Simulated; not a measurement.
**C4H10S (methyl propyl sulfide): B2PLYP/6-31G(d) (spherical functions)**

What is the electronic atomisation energy of C4H10S (methyl propyl sulfide) at B2PLYP/6-31G* (spherical functions)? 

Program for the calculation: unnamed code.

53 further runs of the same task are left out: 53 set aside as unsound or not needed. Runs told in other sessions of the task aren't counted.

**1. The molecule**

The species is C4H10S (15 atoms), meant as a singlet with charge 0. SMILES: `CCCSC`. Geometry: relaxed at PBE0-D4/def2-TZVP. This is one conformer, not always the lowest.

Bond lengths: C1–C2 1.517 Å, C2–C3 1.521 Å, C3–S4 1.806 Å, S4–C5 1.796 Å, C1–H6 1.094 Å, C1–H7 1.092 Å, C1–H8 1.092 Å, C2–H9 1.096 Å, C2–H10 1.095 Å, C3–H11 1.094 Å, C3–H12 1.094 Å, C5–H13 1.092 Å, C5–H14 1.090 Å, C5–H15 1.091 Å. Some angles: C1–C2–C3 113.7°, C2–C3–S4 115.7°, C3–S4–C5 100.4°, C1–C2–H9 109.8°, C1–C2–H10 110.0°, C3–C2–H9 107.7°, C3–C2–H10 109.5°, C2–C1–H6 111.0°, C2–C1–H7 111.2°, C2–C1–H8 110.9°.

**2. The energy at B2PLYP/6-31G(d) (spherical functions)**

The input, molecule.yaml:

```yaml
crystal:
  periodic: [false, false, false]
  atoms:
    - symbol: C
      position_ang: [-0.739520, -0.123370, 1.833150]
    - symbol: C
      position_ang: [0.491380, 0.175920, 0.997830]
    - symbol: C
      position_ang: [0.743120, -0.840600, -0.105440]
    - symbol: S
      position_ang: [-0.533670, -0.946130, -1.378870]
    - symbol: C
      position_ang: [-0.295490, 0.629320, -2.208690]
    - symbol: H
      position_ang: [-0.648420, -1.093390, 2.330540]
    - symbol: H
      position_ang: [-0.887110, 0.634600, 2.605290]
    - symbol: H
      position_ang: [-1.635060, -0.154790, 1.209150]
    - symbol: H
      position_ang: [1.379890, 0.198540, 1.639650]
    - symbol: H
      position_ang: [0.413650, 1.177040, 0.561470]
    - symbol: H
      position_ang: [1.701160, -0.651090, -0.598470]
    - symbol: H
      position_ang: [0.793900, -1.849410, 0.315350]
    - symbol: H
      position_ang: [0.728890, 0.727910, -2.574320]
    - symbol: H
      position_ang: [-0.973210, 0.640870, -3.062900]
    - symbol: H
      position_ang: [-0.539510, 1.474610, -1.563750]
basis:
  gaussian: {orbitals: 6-31G_st_-spherical.json}
correlation: {frozen_orbitals: {C: 1, H: 0, S: 5}}
hamiltonian: {xc: {name: B2PLYP}}
accuracy: high
output: {orbitals: {seedname: orbitals}}
```

The basis set 6-31G* is read from a file made from the Basis Set Exchange's data (not shown).

Started as:

```bash
dft run molecule.yaml --threads 1 --pin off --max-ram 3480MiB --events-out events.jsonl --progress --plain --runs-dir runs
```

Standard output:

```text
Warning: RAYON_NUM_THREADS=1 ignored (pool sized by the plan → 1); use --threads N
Functional definition: B2PLYP
  name "B2PLYP"
  parameter a = 0.53
  parameter c = 0.27
  exchange = (1 - a)*b88_x + a*exact_x
  correlation = (1 - c)*lyp_c + c*(mp2_os + mp2_ss)
2406 factors; integrals over basis functions are off by at most 3.8e-9 eV
mean field evaluation 1: about -15127.0050 eV, gradient 3.8e1 eV
mean field evaluation 2: about -15126.9969 eV, gradient 3.8e1 eV
mean field evaluation 4: about -15130.5692 eV, gradient 2.5e0 eV
mean field evaluation 8: about -15130.5867 eV, gradient 4.1e-2 eV
mean field evaluation 16: about -15130.5868 eV, gradient 8.3e-6 eV
mean field -15130.58675109 eV, -556.0388072226 hartree, gradient 6.4e-8 eV, S^2 0.000000; 0 other end points of the search recorded, 0 dependent functions left out
9 core orbitals not correlated: weight in the atoms' cores, before any rotation towards them, 1.000 or more for the frozen orbitals, at most 0.000 for the correlated occupied ones
reference -15130.58677599 eV, -556.0388081376 hartree; 16, 16 occupied and 69, 69 virtual orbitals, 2406 factors
second order -21.47551282 eV of doubles, -0.00000000 eV of singles
Total energy: -15136.38516445 eV, -556.2518949832 hartree
```

Wall time 9 s (1 thread of Intel Xeon 6975P-C (Granite Rapids), shared host); peak memory 0.4 GiB.

**3. The C atom at the same level**

The input, in.yaml:

```yaml
crystal:
  periodic: [false, false, false]
  atoms:
    - symbol: C
      position_ang: [0.000000, 0.000000, 0.000000]
basis:
  gaussian: {orbitals: 6-31G_st_-spherical.json}
magnetization: {spin_polarized: true, initial_magnetization: 2}
hamiltonian: {xc: {name: B2PLYP}}
correlation: {frozen_orbitals: {C: 1}}
accuracy: high
```

The basis set 6-31G* is read from a file made from the Basis Set Exchange's data (not shown).

Started as:

```bash
dft run in.yaml --threads 1 --pin off --max-ram 3480MiB --events-out events.jsonl --progress --plain --runs-dir runs
```

Standard output, shortened:

```text
Warning: RAYON_NUM_THREADS=1 ignored (pool sized by the plan → 1); use --threads N
[... 6 set-up lines as earlier in the session ...]
96 factors; integrals over basis functions are off by at most 1.1e-9 eV
mean field evaluation 1: about -1028.2752 eV, gradient 3.8e0 eV
mean field evaluation 2: about -1028.2754 eV, gradient 3.8e0 eV
mean field evaluation 4: about -1028.3670 eV, gradient 3.4e-2 eV
mean field evaluation 8: about -1028.3670 eV, gradient 8.3e-6 eV
mean field -1028.36695059 eV, -37.7917883820 hartree, gradient 8.5e-8 eV, S^2 2.002846; 0 other end points of the search recorded, 0 dependent functions left out
1 core orbitals not correlated: weight in the atoms' cores, before any rotation towards them, 1.000 or more for the frozen orbitals, at most 0.000 for the correlated occupied ones
reference -1028.36696200 eV, -37.7917888015 hartree; 3, 1 occupied and 10, 12 virtual orbitals, 96 factors
second order -1.70518574 eV of doubles, -0.00000000 eV of singles
Total energy: -1028.82736216 eV, -37.8087081950 hartree
```

It took 0.2 s on 1 thread of Intel Xeon 6975P-C (Granite Rapids), shared host.

**4. The H atom at the same level**

The input, molecule.yaml:

```yaml
crystal:
  periodic: [false, false, false]
  atoms:
    - {symbol: H, position_ang: [0.000000, 0.000000, 0.000000]}
basis:
  gaussian: {orbitals: "6-31G*"}
magnetization: {spin_polarized: true, initial_magnetization: 1}
hamiltonian: {xc: {name: B2PLYP}}
correlation: {frozen_orbitals: {H: 0}}
accuracy: high
```

Run the same way, it converges to -0.49692 Eh (log not shown).

**5. The S atom at the same level**

The input, in.yaml:

```yaml
crystal:
  periodic: [false, false, false]
  atoms:
    - {symbol: S, position_ang: [0.000000, 0.000000, 0.000000]}
basis:
  gaussian: {orbitals: 6-31G_st_-spherical.json}
total_charge: 0
magnetization: {spin_polarized: true, initial_magnetization: 2}
hamiltonian: {xc: {name: B2PLYP}}
correlation: {frozen_orbitals: {S: 5}}
accuracy: high
```

The basis set 6-31G* is read from a file made from the Basis Set Exchange's data (not shown).

Started as:

```bash
dft run in.yaml --threads 1 --pin off --max-ram 3480MiB --events-out events.jsonl --progress --plain --runs-dir runs
```

Standard output, shortened:

```text
Warning: RAYON_NUM_THREADS=1 ignored (pool sized by the plan → 1); use --threads N
[... 2 set-up lines as earlier in the session ...]
[...]
140 factors; integrals over basis functions are off by at most 2.9e-9 eV
[...]
mean field -10828.05039277 eV, -397.9235124180 hartree, gradient 5.8e-9 eV, S^2 2.003241; 0 other end points of the search recorded, 0 dependent functions left out
5 core orbitals not correlated: weight in the atoms' cores, before any rotation towards them, 1.000 or more for the frozen orbitals, at most 0.000 for the correlated occupied ones
reference -10828.05040702 eV, -397.9235129416 hartree; 4, 2 occupied and 9, 11 virtual orbitals, 140 factors
second order -2.54655486 eV of doubles, -0.00000000 eV of singles
Total energy: -10828.73797683 eV, -397.9487806662 hartree
```

Run time: 0.34 s. Hardware: 1 thread of Intel Xeon 6975P-C (Granite Rapids), shared host.

**6. Summary of results**

At B2PLYP/6-31G* (spherical functions), 9 core orbitals frozen:

| quantity | value |
| --- | --- |
| molecule: total energy | -556.25189 Eh |
| molecule: HOMO energy (SCF part's orbitals) | -7.16 eV |
| molecule: LUMO energy (SCF part's orbitals) | 3.11 eV |
| molecule: HOMO–LUMO gap (SCF part's orbitals) | 10.28 eV |
| C atom: total energy | -37.80871 Eh |
| C atom: ⟨S²⟩ | 2.003 |
| H atom: total energy | -0.49692 Eh |
| H atom: ⟨S²⟩ | 0.750 |
| S atom: total energy | -397.94878 Eh |
| S atom: ⟨S²⟩ | 2.003 |
| electronic atomisation energy | 57.119 eV |

Taking the molecule apart into free atoms costs 57.12 eV (1317 kcal/mol), before zero-point energy and without spin-orbit coupling.
